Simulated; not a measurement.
# Cu4W: from a guess to a relaxed structure

Where does this trial cell of Cu4W go when cell and atoms are let free?

Computed with an electronic-structure code (DFT PBE, scalar-relativistic, plane waves, PAW, unless a step's input says otherwise).

### 1 Starting point

The structure is hexagonal, space group P6/mmm (No. 191). The conventional cell has a = 3.546 Å, b = 3.546 Å, c = 7.563 Å, α = 90.00°, β = 90.00°, γ = 120.00°. Cu (site symmetry 6mm) is surrounded by 1 W at 2.08 Å. Around Cu (site symmetry -6m2) lie 3 Cu at 2.05 Å. Around W (site symmetry 6/mmm) lie 2 Cu at 2.08 Å.

As a file:

```cif
data_structure
_symmetry_space_group_name_H-M 'P6/mmm'
_symmetry_Int_Tables_number 191
_cell_length_a 3.5460
_cell_length_b 3.5460
_cell_length_c 7.5626
_cell_angle_alpha 90.000
_cell_angle_beta 90.000
_cell_angle_gamma 120.000
_cell_volume 82.36
loop_
_atom_site_label
_atom_site_type_symbol
_atom_site_symmetry_multiplicity
_atom_site_Wyckoff_symbol
_atom_site_fract_x
_atom_site_fract_y
_atom_site_fract_z
_atom_site_occupancy
Cu1 Cu 2 e 0.00000 0.00000 0.72447 1
Cu2 Cu 2 d 0.33333 0.66667 0.50000 1
W1 W 1 a 0.00000 0.00000 0.00000 1
```

Recipe of the guess: random cell by space group and Wyckoff sites (P6/mmm, No. 191). Its size is a rough estimate.

### 2 The guess as it stands, on a coarse mesh

input.yaml

```yaml
crystal:
  lattice:
    - [3.54603797, 0.0, 0.0]
    - [-1.77301898, 3.07095896, 0.0]
    - [0.0, 0.0, 7.56263472]
  atoms:
    - { symbol: Cu, position: [0.0, 0.0, 0.72446987] }
    - { symbol: Cu, position: [0.0, 0.0, 0.27553013] }
    - { symbol: Cu, position: [0.33333333, 0.66666667, 0.5] }
    - { symbol: Cu, position: [0.66666667, 0.33333333, 0.5] }
    - { symbol: W, position: [0.0, 0.0, 0.0] }
basis:
  ecutwfc: 420
kpoints:
  mp_grid: { grid: [6, 6, 2] }
hamiltonian:
  xc: pbe
scf:
  occupations: { method: gaussian, width: 0.1 }
  lower_state_search: "off"
output:
  forces: true
  stress: true
  eigenvalues: true
```

Started as:

```console
dft run input.yaml --threads 1 --pin off --max-ram 2560MiB --backend cpu --events-out ev --progress --plain --runs-dir out
```

Output, shortened:

```text
Warning: RAYON_NUM_THREADS=1 ignored (pool sized by the plan → 1); use --threads N
[...]
Pseudopotentials: kind: paw
Pseudopotential: Cu, paw, valence charge 19, recommended cutoff 420 eV (normal), Cu.paw
Pseudopotential: W, paw, valence charge 14, recommended cutoff 420 eV (normal), W.paw
Functional definition: PBE
[...]
Crystal: 5 atoms, lattice volume = 82.355 Å³
Basis set: ecut = 420 eV, 1555 PW (Γ), exchange–correlation on 48×48×108 points (8 copies of the dense FFT grid, shifted against one another)
Bands: 54, of which v1, the nominal top of the filled ones, is band 45 counted from 1 (44 counted from 0)
Symmetry: 24 space group operations
Space group: P6/mmm (ITA 191), of the structure as read, at distance tolerance 4.4e-5 Å
[...]
SCF converged after 9 iterations
Free energy (F): -36876.008158 eV
[...]
E sigma→0 (E₀):  -36875.997369 eV
Entropy (-TS):   -0.021577 eV (-4.315 meV/atom)
Fermi energy:    13.069814 eV
[...]
--- Forces (eV/Å), atoms counted from 1 ---
  atom   1  Cu     0.00000000     0.00000000    -5.77979731
  atom   2  Cu     0.00000000     0.00000000     5.77979731
  atom   3  Cu    -0.00000000    -0.00000000     0.00000000
  atom   4  Cu     0.00000000     0.00000000     0.00000000
  atom   5  W      0.00000000    -0.00000000     0.00000000
[...]
--- Stress (GPa, compression-positive) ---
        4.973455      -0.000000       0.000000
       -0.000000       4.973455       0.000000
        0.000000       0.000000      34.206804
  P = ⅓ Tr σ = 14.7179 GPa (147.179 kbar)
--- Band table (eV; the first three rows and the last of 14) ---
[...]
```

Wall time 1.9 s (1 thread of Intel Xeon 6975P-C (Granite Rapids), shared host); peak memory 0.4 GiB.

The probe gives pressure 14.7 GPa, largest force 5.78 eV/Å, gap on this mesh none (metal). A cheap, loose relaxation comes first.

(Part 1 of 4 ends here.)
